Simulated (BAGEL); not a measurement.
**HF/6-31G(d) (density fitting with cc-pvqz-jkfit, spherical functions) run of SiSe (SMILES [Si][Se])**

Aim: the vertical electron affinity of SiSe at HF/6-31G* (density fitting with cc-pvqz-jkfit, spherical functions), from 2 runs. 

The results are computed with BAGEL 1.2.2.

7 further runs of the same task are left out: 3 that didn't finish, 4 set aside as unsound or not needed.

### 1 The system as given

SiSe: 2 atoms, total charge 0, spin state singlet. As SMILES, `[Si][Se]`. Geometry: relaxed at PBE0-D4/def2-TZVP.

Bond lengths: Si1–Se2 2.062 Å.

### 2 A single-point energy at HF/6-31G(d) (density fitting with cc-pvqz-jkfit, spherical functions)

input.json reads:

```json
{ "bagel" : [

{
  "title" : "molecule",
  "basis" : "6-31gs.json",
  "df_basis" : "cc-pvqz-jkfit",
  "angstrom" : true,
  "geometry" : [
    { "atom" : "Si", "xyz" : [       0.000000,       0.000000,       0.031440 ] },
    { "atom" : "Se", "xyz" : [       0.000000,       0.000000,       2.093090 ] }
  ]
},

{
  "title" : "hf"
},

{
  "title" : "print",
  "file" : "orbitals.molden",
  "orbitals" : true
}

]}
```

The basis set 6-31G* is read from a file made from the Basis Set Exchange's data (not shown).

The run is started by

```console
$ BAGEL_NUM_THREADS=1 BAGEL input.json > input.out
```

Standard output:

```text
* using 1 threads per process

  ===============================================================
  ===============================================================

  *** Geometry ***

  { "atom" : "Si", "xyz" : [      0.000000,      0.000000,      0.059413 ] },
  { "atom" : "Se", "xyz" : [      0.000000,      0.000000,      3.955367 ] },

  Number of auxiliary basis functions:      366

  Since a DF basis is specified, we compute 2- and 3-index integrals:
    o Being stored without compression. Storage requirement is 0.007 GB

  Number of basis functions:       50
  Number of electrons      :       48

    * METHOD: MOLECULE                             0.10

  *** RHF ***

  === Nuclear Repulsion ===
   122.1780381146

      * DIIS with orbital gradients will be used.

  === RHF iteration (6-31gs.json) ===
      0      -2688.39104122          0.01310186           0.02
      1      -2688.42229990          0.01201630           0.02
      2      -2688.46813588          0.00092446           0.02
      3      -2688.46872880          0.00037149           0.02
      4      -2688.46879808          0.00006030           0.02
      5      -2688.46880082          0.00002313           0.02
      6      -2688.46880147          0.00000528           0.02
      7      -2688.46880149          0.00000083           0.02
      8      -2688.46880149          0.00000021           0.02
      9      -2688.46880149          0.00000006           0.02
     10      -2688.46880149          0.00000001           0.02
    * SCF iteration converged.

    * Permanent dipole moment:
           (   -0.000000,    -0.000000,     0.856831) a.u.

    * METHOD: HF                                   0.32

    * METHOD: PRINT                                0.00

  ===============================================================
```

Wall time 0.58 s (1 thread of Arm Neoverse V2, shared host).

### 3 The doublet anion

input.json reads:

```json
{ "bagel" : [

{
  "title" : "molecule",
  "basis" : "6-31gs.json",
  "df_basis" : "cc-pvqz-jkfit",
  "angstrom" : "true",
  "geometry" : [
    { "atom" : "Si", "xyz" : [    0.000000,    0.000000,    0.031440 ] },
    { "atom" : "Se", "xyz" : [    0.000000,    0.000000,    2.093090 ] }
  ]
},
{
  "title" : "uhf",
  "charge" : -1,
  "nopen" : 1
},
{
  "title" : "print",
  "file" : "orbitals.molden",
  "orbitals" : "true"
}

]}
```

The basis set 6-31G* is read from a file made from the Basis Set Exchange's data (not shown).

The run is started by

```console
$ BAGEL_NUM_THREADS=1 BAGEL input.json > input.out
```

Standard output:

```text
* using 1 threads per process

  ===============================================================
  ===============================================================

  *** Geometry ***

  { "atom" : "Si", "xyz" : [      0.000000,      0.000000,      0.059413 ] },
  { "atom" : "Se", "xyz" : [      0.000000,      0.000000,      3.955367 ] },

  Number of auxiliary basis functions:      366

  Since a DF basis is specified, we compute 2- and 3-index integrals:
    o Being stored without compression. Storage requirement is 0.007 GB

  Number of basis functions:       50
  Number of electrons      :       48

    * METHOD: MOLECULE                             0.11

  *** Open-shell HF ***

  === Nuclear Repulsion ===
   122.1780381146

      * DIIS with orbital gradients will be used.

  === UHF iteration (6-31gs.json) ===
      0      -2688.41094717          0.01970680           0.05
      1      -2688.45532771          0.01531255           0.05
      2      -2688.46694978          0.01027107           0.05
      3      -2688.47246524          0.00072223           0.05
      4      -2688.47269086          0.00031659           0.05
      5      -2688.47276942          0.00012135           0.05
      6      -2688.47280174          0.00006267           0.05
      7      -2688.47281537          0.00003421           0.05
      8      -2688.47282292          0.00001755           0.05
      9      -2688.47282715          0.00000973           0.05
     10      -2688.47282996          0.00000382           0.05
     11      -2688.47283098          0.00000188           0.05
     12      -2688.47283159          0.00000109           0.05
     13      -2688.47283185          0.00000064           0.05
     14      -2688.47283194          0.00000049           0.05
     15      -2688.47283196          0.00000023           0.04
     16      -2688.47283196          0.00000011           0.05
     17      -2688.47283196          0.00000003           0.05
     18      -2688.47283196          0.00000001           0.04
     19      -2688.47283196          0.00000001           0.05
    * SCF iteration converged.

    * S^2 (UHF) is 0.7664

    * Permanent dipole moment:
           (   -0.000000,    -0.000000,    -0.577982) a.u.

    * METHOD: UHF                                  1.05

    * METHOD: PRINT                                0.00

  ===============================================================
```

It took 1.3 s on 1 thread of Arm Neoverse V2, shared host.

### 4 Summary of results

Level: HF/6-31G* (density fitting with cc-pvqz-jkfit, spherical functions).

| quantity | value |
| --- | --- |
| singlet SiSe: total energy | -2688.46880 Eh |
| singlet SiSe: dipole moment | 2.18 D |
| singlet SiSe: HOMO energy | -9.96 eV |
| singlet SiSe: LUMO energy | 0.45 eV |
| singlet SiSe: HOMO–LUMO gap | 10.41 eV |
| doublet anion: total energy | -2688.47283 Eh |
| doublet anion: ⟨S²⟩ | 0.766 |
| vertical electron affinity (to the doublet anion) | 0.110 eV |

What this shows: At fixed nuclei the extra electron is bound by 0.11 eV (2.5 kcal/mol). The basis has no diffuse functions, so the error can be as large as this value.
